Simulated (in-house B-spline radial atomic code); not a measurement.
# Mc³⁹⁺: excited configurations

Wanted: excitation energies of Mc³⁹⁺ as differences of total energies (ΔSCF).

Program: in-house B-spline radial atomic code version 1. Level of theory: Dirac-Hartree-Fock, average of configuration, Fermi nucleus, basis-set limit. These are calculated values, not measurements, unless marked.

## Step 1: The system

```
element       : moscovium (Z = 115)
charge        : +39
electrons     : 76
configuration : [Xe] 4f14 5d8
Hamiltonian   : Dirac-Coulomb
nucleus       : Fermi, rms radius 6.104 fm
```

Outer shells as boxes (Hund's rule):

[Xe] 4f14 5d8
```
[Xe] core
4f [↑↓][↑↓][↑↓][↑↓][↑↓][↑↓][↑↓]
5d [↑↓][↑↓][↑↓][↑ ][↑ ]
```

The boxes draw the filling by Hund's rule, which heavy ions in jj coupling don't follow; these runs average over all states of the configuration.

The configuration is taken from the isoelectronic series, and need not be the lowest at this charge.

Settings of the run:

```ini
Z = 115
electrons = 76.0
configuration = [Xe] 4f14 5d8
hamiltonian = dirac
method = hf
spin_polarised = False
nucleus = fermi
rms_radius = 6.103572572549927
mass_number = 290
atomic_mass = 290.196235
speed_of_light = 137.035999084
```

From the earlier run of the reference: total energy -50219.907303 hartree. Levels, eight at most:

```
orbital  occupation  energy (eV)  <r> (bohr)
  4d5/2           6     -2973.95      0.2572
  4f5/2           6     -2446.28      0.2354
  4f7/2           8     -2403.35      0.2405
  5s1/2           2     -2113.50      0.4170
  5p1/2           2     -1987.88      0.4197
  5p3/2           4     -1690.81      0.4864
  5d3/2         3.2     -1500.43      0.4965
  5d5/2         4.8     -1454.49      0.5137
```

## Step 2: Run with [Xe] 4f13 5d8 7f1

Changes to the settings of step 1:

```diff
@@ -2,3 +2,3 @@
 electrons = 76.0
-configuration = [Xe] 4f14 5d8
+configuration = [Xe] 4f13 5d8 7f1
 hamiltonian = dirac
```

The program writes no log. Results of the run, from its result record (rounded, main fields):

```text
{
  "status": "converged",
  "iterations": 9,
  "energy [hartree]": {"total": -50151.4043167, "kinetic": 74198.8912377, "nuclear": -137407.71432, "coulomb": 13706.8049905, "exact_exchange": -649.386224852},
  "breit [hartree]": {"gaunt": 98.25502, "retardation": -9.807014, "frequency_dependence": -2.872936},
  "qed [hartree]": {"uehling": -38.00308, "wichmann_kroll": 2.431722},
  "recoil [hartree]": 0.04417065,
  "orbitals [hartree, bohr; first row names the columns]": [
    ["name", "occ", "eps", "<r>"],
    ["1s1/2", 2.0, -7658.1775, 0.0093173],
    ["2s1/2", 2.0, -1626.1206, 0.038163],
    ["2p1/2", 2.0, -1587.2559, 0.029336],
    ["2p3/2", 4.0, -1122.2466, 0.043264],
    ["3s1/2", 2.0, -479.43554, 0.10156],
    ["3p1/2", 2.0, -460.17701, 0.0936],
    ["3p3/2", 4.0, -346.18148, 0.1182],
    ["3d3/2", 4.0, -315.96133, 0.1007],
    ["3d5/2", 6.0, -297.28239, 0.10727],
    ["4s1/2", 2.0, -174.88239, 0.2168],
    ["4p1/2", 2.0, -165.31878, 0.21189],
    ["4p3/2", 4.0, -131.60217, 0.25431],
    ["4d3/2", 4.0, -116.69411, 0.24509],
    ["4d5/2", 6.0, -111.32796, 0.25606],
    ["5s1/2", 2.0, -79.089824, 0.4143],
    ["5p1/2", 2.0, -74.462133, 0.41674],
    ["5p3/2", 4.0, -63.336011, 0.48244],
    ["4f5/2", 5.5714, -92.142761, 0.2339],
    ["4f7/2", 7.4286, -90.544414, 0.23892],
    ["5d3/2", 3.2, -56.3152, 0.49157],
    ["5d5/2", 4.8, -54.584158, 0.50843],
    ["7f5/2", 0.42857, -20.274668, 1.3407],
    ["7f7/2", 0.57143, -20.148248, 1.3498]
  ],
  "sum_r [bohr^k]": {"-1": 1196.03, "1": 18.65692, "2": 8.44152},
  "energy_minus_base [hartree]": 68.5029862
}
```

Run time: 1.9 s. Hardware: 1 thread, shared host.

energy_minus_base is the energy less that of the reference run.

## Step 3: Run with [Kr] 4d9 4f14 5s2 5p6 5d8 6p1

Changes to the settings of step 2:

```diff
@@ -2,3 +2,3 @@
 electrons = 76.0
-configuration = [Xe] 4f13 5d8 7f1
+configuration = [Kr] 4d9 4f14 5s2 5p6 5d8 6p1
 hamiltonian = dirac
```

Main fields:

```text
{
  "status": "converged",
  "iterations": 9,
  "energy [hartree]": {"total": -50147.085264, "kinetic": 74195.6429967, "nuclear": -137441.469945, "coulomb": 13747.4174611, "exact_exchange": -648.675777308},
  "breit [hartree]": {"gaunt": 98.17967, "retardation": -9.794125, "frequency_dependence": -2.873788},
  "qed [hartree]": {"uehling": -38.00737, "wichmann_kroll": 2.432045},
  "recoil [hartree]": 0.04416202,
  "orbitals [hartree, bohr; first row names the columns]": [
    ["name", "occ", "eps", "<r>"],
    ["1s1/2", 2.0, -7657.9289, 0.0093174],
    ["2s1/2", 2.0, -1625.8195, 0.03816],
    ["2p1/2", 2.0, -1586.9868, 0.029334],
    ["2p3/2", 4.0, -1121.9098, 0.043257],
    ["3s1/2", 2.0, -478.80668, 0.10155],
    ["3p1/2", 2.0, -459.58107, 0.093581],
    ["3p3/2", 4.0, -345.53629, 0.11818],
    ["3d3/2", 4.0, -315.35053, 0.10078],
    ["3d5/2", 6.0, -296.65216, 0.10737],
    ["4s1/2", 2.0, -174.20168, 0.21685],
    ["4p1/2", 2.0, -164.60907, 0.21193],
    ["4p3/2", 4.0, -130.93379, 0.25446],
    ["4d3/2", 3.6, -116.15544, 0.24449],
    ["4d5/2", 5.4, -110.80206, 0.25539],
    ["4f5/2", 6.0, -91.450017, 0.23418],
    ["4f7/2", 8.0, -89.857391, 0.23921],
    ["5s1/2", 2.0, -78.607339, 0.41459],
    ["5p1/2", 2.0, -73.982852, 0.41707],
    ["5p3/2", 4.0, -62.883623, 0.48306],
    ["5d3/2", 3.2, -55.853392, 0.49325],
    ["5d5/2", 4.8, -54.125923, 0.5102],
    ["6p1/2", 0.33333, -41.392942, 0.71588],
    ["6p3/2", 0.66667, -36.816058, 0.80735]
  ],
  "sum_r [bohr^k]": {"-1": 1196.324, "1": 18.09014, "2": 7.083106},
  "energy_minus_base [hartree]": 72.8220389
}
```

Wall time 1.8 s (1 thread, shared host).

## Step 4: [Kr] 4d9 4f14 5s2 5p6 5d8 7d1

Changes to the settings of step 3:

```diff
@@ -2,3 +2,3 @@
 electrons = 76.0
-configuration = [Kr] 4d9 4f14 5s2 5p6 5d8 6p1
+configuration = [Kr] 4d9 4f14 5s2 5p6 5d8 7d1
 hamiltonian = dirac
```

Main fields:

```text
{
  "status": "converged",
  "iterations": 9,
  "energy [hartree]": {"total": -50131.4155333, "kinetic": 74172.9629218, "nuclear": -137367.298687, "coulomb": 13711.1839372, "exact_exchange": -648.263705134},
  "breit [hartree]": {"gaunt": 98.13675, "retardation": -9.788289, "frequency_dependence": -2.871083},
  "qed [hartree]": {"uehling": -38.00461, "wichmann_kroll": 2.431816},
  "recoil [hartree]": 0.0441705,
  "orbitals [hartree, bohr; first row names the columns]": [
    ["name", "occ", "eps", "<r>"],
    ["1s1/2", 2.0, -7658.5392, 0.0093173],
    ["2s1/2", 2.0, -1626.3629, 0.03816],
    ["2p1/2", 2.0, -1587.5401, 0.029333],
    ["2p3/2", 4.0, -1122.4447, 0.043257],
    ["3s1/2", 2.0, -479.31273, 0.10155],
    ["3p1/2", 2.0, -460.08754, 0.09358],
    ["3p3/2", 4.0, -346.03672, 0.11818],
    ["3d3/2", 4.0, -315.85906, 0.10078],
    ["3d5/2", 6.0, -297.15888, 0.10736],
    ["4s1/2", 2.0, -174.67747, 0.21684],
    ["4p1/2", 2.0, -165.08476, 0.21192],
    ["4p3/2", 4.0, -131.39962, 0.25443],
    ["4d3/2", 3.6, -116.63043, 0.24443],
    ["4d5/2", 5.4, -111.27478, 0.25532],
    ["4f5/2", 6.0, -91.927184, 0.23411],
    ["4f7/2", 8.0, -90.333737, 0.23913],
    ["5s1/2", 2.0, -79.026649, 0.41443],
    ["5p1/2", 2.0, -74.399855, 0.41688],
    ["5p3/2", 4.0, -63.280951, 0.48256],
    ["5d3/2", 3.2, -56.256094, 0.49241],
    ["5d5/2", 4.8, -54.525748, 0.50935],
    ["7d3/2", 0.4, -22.919062, 1.2508],
    ["7d5/2", 0.6, -22.497124, 1.2752]
  ],
  "sum_r [bohr^k]": {"-1": 1195.679, "1": 18.56738, "2": 8.185983},
  "energy_minus_base [hartree]": 88.4917695
}
```

Wall time 2.1 s (1 thread, shared host).

Radial density 4πr²n(r) and radial functions P(r) = rR(r):

```
r (bohr)      4πr²n    4d5/2    5d5/2    7d5/2
 0.00122      105.4   0.0002   0.0001   0.0001
 0.00187      147.0   0.0006   0.0003   0.0002
 0.00288      188.8   0.0019   0.0011   0.0006
 0.00444      214.8   0.0063   0.0037   0.0019
 0.00684      209.3   0.0200   0.0117   0.0059
  0.0105      183.1   0.0599   0.0351   0.0177
  0.0162      185.9   0.1690   0.0989   0.0499
  0.0250      228.4   0.4251   0.2476   0.1245
  0.0385      216.4   0.8876   0.5109   0.2552
  0.0593      200.5   1.3673   0.7602   0.3725
  0.0914      235.0   1.1127   0.5278   0.2345
   0.141      163.0  -0.5355  -0.4899  -0.2818
   0.217      178.8  -2.1569  -0.9958  -0.4052
   0.334      81.05  -1.6567   0.5246   0.4617
   0.515      48.35  -0.3890   1.7041   0.1620
   0.793      5.837  -0.0191   0.7091  -0.7618
    1.22      1.085   0.0000   0.0506   1.0056
    1.88     0.2600   0.0000   0.0003   0.5272
    2.90  0.0001294   0.0000   0.0000   0.0122
    4.46  7.424e-10   0.0000   0.0000   0.0000
```

On the record's full grid the radial density has clear maxima near r = 0.0055, 0.031, 0.091, 0.22, 1.5 bohr.

## Step 5: Run with [Xe] 4f13 5d8 7p1

Changes to the settings of step 4:

```diff
@@ -2,3 +2,3 @@
 electrons = 76.0
-configuration = [Kr] 4d9 4f14 5s2 5p6 5d8 7d1
+configuration = [Xe] 4f13 5d8 7p1
 hamiltonian = dirac
```

Main fields:

```text
{
  "status": "converged",
  "iterations": 9,
  "energy [hartree]": {"total": -50156.7537807, "kinetic": 74208.3933561, "nuclear": -137430.329288, "coulomb": 13714.6751905, "exact_exchange": -649.493038957},
  "breit [hartree]": {"gaunt": 98.28127, "retardation": -9.810565, "frequency_dependence": -2.874639},
  "qed [hartree]": {"uehling": -38.00462, "wichmann_kroll": 2.431848},
  "recoil [hartree]": 0.04417364,
  "orbitals [hartree, bohr; first row names the columns]": [
    ["name", "occ", "eps", "<r>"],
    ["1s1/2", 2.0, -7658.0001, 0.0093174],
    ["2s1/2", 2.0, -1625.9873, 0.038164],
    ["2p1/2", 2.0, -1587.1143, 0.029337],
    ["2p3/2", 4.0, -1122.1201, 0.043264],
    ["3s1/2", 2.0, -479.33574, 0.10156],
    ["3p1/2", 2.0, -460.07583, 0.093601],
    ["3p3/2", 4.0, -346.08344, 0.1182],
    ["3d3/2", 4.0, -315.85874, 0.10071],
    ["3d5/2", 6.0, -297.1812, 0.10727],
    ["4s1/2", 2.0, -174.78695, 0.21679],
    ["4p1/2", 2.0, -165.22374, 0.21188],
    ["4p3/2", 4.0, -131.50609, 0.2543],
    ["4d3/2", 4.0, -116.5952, 0.24508],
    ["4d5/2", 6.0, -111.22896, 0.25606],
    ["5s1/2", 2.0, -78.996649, 0.41429],
    ["5p1/2", 2.0, -74.368949, 0.41672],
    ["5p3/2", 4.0, -63.244365, 0.48244],
    ["4f5/2", 5.5714, -92.043859, 0.2339],
    ["4f7/2", 7.4286, -90.445338, 0.23892],
    ["5d3/2", 3.2, -56.219986, 0.49163],
    ["5d5/2", 4.8, -54.489223, 0.50849],
    ["7p1/2", 0.33333, -27.164318, 1.0941],
    ["7p3/2", 0.66667, -24.745849, 1.2019]
  ],
  "sum_r [bohr^k]": {"-1": 1196.227, "1": 18.47729, "2": 7.91677},
  "energy_minus_base [hartree]": 63.1535222
}
```

It took 1.9 s on 1 thread, shared host.

## Step 6: [Kr] 4d10 4f14 5s2 5p5 5d8 6d1

Changes to the settings of step 5:

```diff
@@ -2,3 +2,3 @@
 electrons = 76.0
-configuration = [Xe] 4f13 5d8 7p1
+configuration = [Kr] 4d10 4f14 5s2 5p5 5d8 6d1
 hamiltonian = dirac
```

Main fields:

```text
{
  "status": "converged",
  "iterations": 9,
  "energy [hartree]": {"total": -50187.1909748, "kinetic": 74210.8460836, "nuclear": -137558.754544, "coulomb": 13812.9144339, "exact_exchange": -652.196948388},
  "breit [hartree]": {"gaunt": 98.18575, "retardation": -9.795538, "frequency_dependence": -2.864092},
  "qed [hartree]": {"uehling": -37.99176, "wichmann_kroll": 2.430872},
  "recoil [hartree]": 0.04420894,
  "orbitals [hartree, bohr; first row names the columns]": [
    ["name", "occ", "eps", "<r>"],
    ["1s1/2", 2.0, -7656.7401, 0.0093172],
    ["2s1/2", 2.0, -1624.433, 0.038161],
    ["2p1/2", 2.0, -1585.6167, 0.029334],
    ["2p3/2", 4.0, -1120.522, 0.04326],
    ["3s1/2", 2.0, -477.58686, 0.10157],
    ["3p1/2", 2.0, -458.33291, 0.093611],
    ["3p3/2", 4.0, -344.36057, 0.11825],
    ["3d3/2", 4.0, -314.14917, 0.10073],
    ["3d5/2", 6.0, -295.47034, 0.10731],
    ["4s1/2", 2.0, -173.39151, 0.21721],
    ["4p1/2", 2.0, -163.81735, 0.21247],
    ["4p3/2", 4.0, -130.2877, 0.25533],
    ["4d3/2", 4.0, -115.38906, 0.24587],
    ["4d5/2", 6.0, -110.06827, 0.25697],
    ["4f5/2", 6.0, -90.692087, 0.23517],
    ["4f7/2", 8.0, -89.11287, 0.24027],
    ["5s1/2", 2.0, -78.142061, 0.41582],
    ["5p1/2", 1.6667, -73.636813, 0.41839],
    ["5p3/2", 3.3333, -62.656939, 0.48439],
    ["5d3/2", 3.2, -55.604966, 0.49461],
    ["5d5/2", 4.8, -53.89461, 0.51147],
    ["6d3/2", 0.4, -33.468686, 0.84214],
    ["6d5/2", 0.6, -32.715248, 0.86275]
  ],
  "sum_r [bohr^k]": {"-1": 1197.343, "1": 18.01193, "2": 7.10194},
  "energy_minus_base [hartree]": 32.7163281
}
```

Wall time 1.9 s (1 thread, shared host).

## Step 7: Energies above the reference

| net move | configuration | energy above the reference (eV) | largest <r> (bohr) |
| --- | --- | --- | --- |
| 5p → 6d | [Kr] 4d10 4f14 5s2 5p5 5d8 6d1 | 890.26 | 0.863 |
| 4f → 7p | [Xe] 4f13 5d8 7p1 | 1718.49 | 1.20 |
| 4f → 7f | [Xe] 4f13 5d8 7f1 | 1864.06 | 1.35 |
| 4d → 6p | [Kr] 4d9 4f14 5s2 5p6 5d8 6p1 | 1981.59 | 0.807 |
| 4d → 7d | [Kr] 4d9 4f14 5s2 5p6 5d8 7d1 | 2407.98 | 1.28 |

Quantum defects of the promoted electron, δ = n − ζ/√(−2ε) with ζ = 40 and ε its orbital energy in hartree:

| promotion | δ |
| --- | --- |
| 5p → 6d | 1.078 |
| 4f → 7p | 1.405 |
| 4f → 7f | 0.707 |
| 4d → 6p | 1.432 |
| 4d → 7d | 1.059 |

What this shows: The lowest of them is 5p → 6d at 890.26 eV and the highest 4d → 7d at 2407.98 eV. 4 of them lie more than 2 % above the ionisation threshold that Koopmans' theorem gives (1454.49 eV), where such states can decay by emitting an electron. Two partly filled shells share a symmetry and can mix in the average, which may lower the energy, for: 5p → 6d; 4f → 7f; 4d → 6p; 4d → 7d. These are averages over configurations, without correlation, not spectroscopic levels.
